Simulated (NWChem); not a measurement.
# One shape, several levels: C2H5GeNO (SMILES C[O][GeH2][C]#N)

Wanted: a comparison of 4 runs (HF/STO-3G, HF/3-21G, B3LYP/6-31G*) of C2H5GeNO. 

The calculation is run with NWChem 7.3.0.

### 1 Starting point

C2H5GeNO has 10 atoms, charge 0, and is taken as a singlet. As SMILES, `C[O][GeH2][C]#N`. The coordinates come from a PBE0-D4/def2-TZVP relaxation. This is one conformer, not always the lowest.

Bond lengths: C1–O2 1.411 Å, O2–Ge3 1.765 Å, Ge3–C4 1.920 Å, C4–N5 1.151 Å, C1–H6 1.098 Å, C1–H7 1.097 Å, C1–H8 1.091 Å, Ge3–H9 1.534 Å, Ge3–H10 1.534 Å. Some angles: C1–O2–Ge3 118.0°, O2–Ge3–C4 103.5°, Ge3–C4–N5 177.7°, O2–C1–H6 112.1°, O2–C1–H7 112.1°, O2–C1–H8 107.6°, O2–Ge3–H9 111.1°, O2–Ge3–H10 111.1°, C4–Ge3–H9 108.8°, C4–Ge3–H10 108.8°.

### 2 Energy and forces at HF/STO-3G (run 1)

c2h5geno.xyz reads:

```xyz
10
C2H5GeNO
C     -1.161300     1.208100     0.527700
O     -0.626600     0.312000    -0.422000
Ge     0.794500    -0.630400     0.035000
C      1.154900    -1.686600    -1.526900
N      1.407100    -2.338500    -2.441300
H     -0.441400     1.985800     0.813100
H     -1.498200     0.694000     1.436900
H     -2.025300     1.695000     0.072300
H      1.999000     0.280800     0.302900
H      0.480500    -1.571100     1.205200
```

c2h5geno.nw reads:

```
start c2h5geno
title "C2H5GeNO"
memory total 2200 mb
geometry noautosym nocenter noautoz
 load format xyz c2h5geno.xyz
end
basis spherical bse
 * library STO-3G
end
scf
 thresh 1e-08
 maxiter 80
end
task scf gradient
```

The run is started by

```console
nwchem c2h5geno.nw > c2h5geno.out
```

The program printed:

```text
[...]
  functions       =    43
[...]
  wavefunction    = RHF
[...]
         Total SCF energy =  -2257.075946005195
      One-electron energy =  -3829.574788181419
      Two-electron energy =   1236.625190576117
 Nuclear repulsion energy =    335.873651600107
        Time for solution =      3.6s
[...]
                         RHF ENERGY GRADIENTS
    atom               coordinates                        gradient
                 x          y          z           x          y          z
   1 C      -2.194539   2.282978   0.997208   -0.003226  -0.001127  -0.007744
   2 O      -1.184102   0.589595  -0.797464   -0.015922   0.018200   0.010725
   3 Ge      1.501387  -1.191283   0.066140   -0.008999   0.004888  -0.005146
   4 C       2.182445  -3.187212  -2.885423    0.006228  -0.022819  -0.036358
   5 N       2.659033  -4.419124  -4.613388   -0.002166   0.007511   0.011766
   6 H      -0.834125   3.752618   1.536536    0.002818  -0.001052  -0.002620
   7 H      -2.831187   1.311470   2.715347    0.000659  -0.003688  -0.001370
   8 H      -3.827262   3.203086   0.136627    0.002093  -0.002271  -0.001149
   9 H       3.777562   0.530635   0.572398    0.027441   0.022344   0.005145
  10 H       0.908013  -2.968949   2.277498   -0.008924  -0.021985   0.026752
[...]
```

It took 5.4 s on 1 thread of AMD EPYC 9R45 (Zen 5), shared host; peak memory 0.1 GiB.

### 3 Energy and gradient at HF/3-21G (run 2)

run.nw reads:

```
start run
memory stack 880 mb heap 220 mb global 1100 mb
charge 0

geometry noautosym nocenter noautoz
  C     -1.161300     1.208100     0.527700
  O     -0.626600     0.312000    -0.422000
  Ge     0.794500    -0.630400     0.035000
  C      1.154900    -1.686600    -1.526900
  N      1.407100    -2.338500    -2.441300
  H     -0.441400     1.985800     0.813100
  H     -1.498200     0.694000     1.436900
  H     -2.025300     1.695000     0.072300
  H      1.999000     0.280800     0.302900
  H      0.480500    -1.571100     1.205200
end

basis spherical bse
  * library 3-21G
end

scf
  thresh 1e-08
  maxiter 80
  print medium
end

task scf gradient
```

The run is started by

```console
nwchem run.nw > run.out
```

The program printed:

```text
[...]
  functions       =    68
[...]
  wavefunction    = RHF
[...]
         Total SCF energy =  -2272.164513915623
      One-electron energy =  -3832.196007964498
      Two-electron energy =   1224.157842448768
 Nuclear repulsion energy =    335.873651600107
        Time for solution =      4.2s
[...]
                         RHF ENERGY GRADIENTS
    atom               coordinates                        gradient
                 x          y          z           x          y          z
   1 C      -2.194539   2.282978   0.997208    0.019867  -0.021830  -0.011493
   2 O      -1.184102   0.589595  -0.797464   -0.027537   0.021598  -0.001959
   3 Ge      1.501387  -1.191283   0.066140    0.015161  -0.006329   0.012634
   4 C       2.182445  -3.187212  -2.885423   -0.010451   0.016506   0.016326
   5 N       2.659033  -4.419124  -4.613388    0.006711  -0.014531  -0.018566
   6 H      -0.834125   3.752618   1.536536    0.005067   0.004871   0.000880
   7 H      -2.831187   1.311470   2.715347   -0.002321  -0.004151   0.005222
   8 H      -3.827262   3.203086   0.136627   -0.006253   0.002596  -0.005210
   9 H       3.777562   0.530635   0.572398    0.000875   0.001853   0.000486
  10 H       0.908013  -2.968949   2.277498   -0.001118  -0.000582   0.001679
[...]
```

Run time: 6.3 s. Hardware: 1 thread of AMD EPYC 9R45 (Zen 5), shared host; peak memory 0.1 GiB.

Run 3 isn't shown in full; the table further down has it.

### 4 Energy and gradient at B3LYP/6-31G(d) (spherical functions) (run 4)

c2h5geno.nw reads:

```
start c2h5geno
title "C2H5GeNO gradient"
memory 2200 mb

geometry units angstroms noautosym nocenter noautoz
   C     -1.161300     1.208100     0.527700
   O     -0.626600     0.312000    -0.422000
   Ge     0.794500    -0.630400     0.035000
   C      1.154900    -1.686600    -1.526900
   N      1.407100    -2.338500    -2.441300
   H     -0.441400     1.985800     0.813100
   H     -1.498200     0.694000     1.436900
   H     -2.025300     1.695000     0.072300
   H      1.999000     0.280800     0.302900
   H      0.480500    -1.571100     1.205200
end

basis spherical bse
   * library 6-31G*
end

dft
   xc b3lyp
   grid fine
   convergence energy 1e-08
   iterations 100
   mulliken
   noprint "final vectors analysis"
end

task dft gradient
```

The run is started by

```console
nwchem c2h5geno.nw > c2h5geno.out
```

The program printed:

```text
[...]
          Wavefunction type:  closed shell.
          No. of atoms     :    10
          No. of electrons :    64
[...]
          Charge           :     0
          Spin multiplicity:     1
[...]
          AO basis - number of functions:    98
[...]
              XC Information
              --------------
                         B3LYP Method XC Potential
                     Hartree-Fock (Exact) Exchange  0.200
                        Slater Exchange Functional  0.800 local
                    Becke 1988 Exchange Functional  0.720 non-local
              Lee-Yang-Parr Correlation Functional  0.810
                  VWN I RPA Correlation Functional  0.190 local
[...]
 d= 0,ls=0.0,diis     1  -2285.8063737304 -2.62D+03  1.81D-02  9.46D-01     2.5
[...]
 d= 0,ls=0.0,diis    11  -2285.9323061568 -3.76D-09  3.54D-07  4.12D-09    19.9
         Total DFT energy =    -2285.932306156843
      One electron energy =    -3844.837524814414
           Coulomb energy =     1330.303736962008
    Exchange-Corr. energy =     -107.272169904543
 Nuclear repulsion energy =      335.873651600107
[...]
  wavefunction    = closed shell
[...]
```

Run time: 29 s. Hardware: 1 thread of AMD EPYC 9R45 (Zen 5), shared host; peak memory 0.13 GiB.

### 5 The series

| run | level | Cartesian functions | iteration cap | energy (Eh) | dipole moment (D) | largest force (eV/Å) | wall time |
| --- | --- | --- | --- | --- | --- | --- | --- |
| 1 | HF/STO-3G | no | 80 | -2257.075946 | 4.26 | 2.230 | 5.4 s |
| 2 | HF/3-21G | no | 80 | -2272.164514 | 5.07 | 1.802 | 6.3 s |
| 3 | B3LYP/6-31G* (Cartesian functions) | yes | 100 | -2285.942537 | – | 1.469 | 33 s |
| 4 | B3LYP/6-31G* (spherical functions) | no | 100 | -2285.932306 | 4.67 | 1.472 | 29 s |

### 6 What came out

```
                       quantity           value
            run 4: total energy  -2285.93231 Eh
           run 4: dipole moment          4.67 D
run 4: largest force on an atom      1.472 eV/Å
```

What this shows: Over runs 1, 2, 4 the dipole moment (its size) runs from 4.26 D (HF/STO-3G) to 5.07 D (HF/3-21G). In run 1 the basis is minimal, so the values are rough. All runs together took 74 s, the longest 33 s.
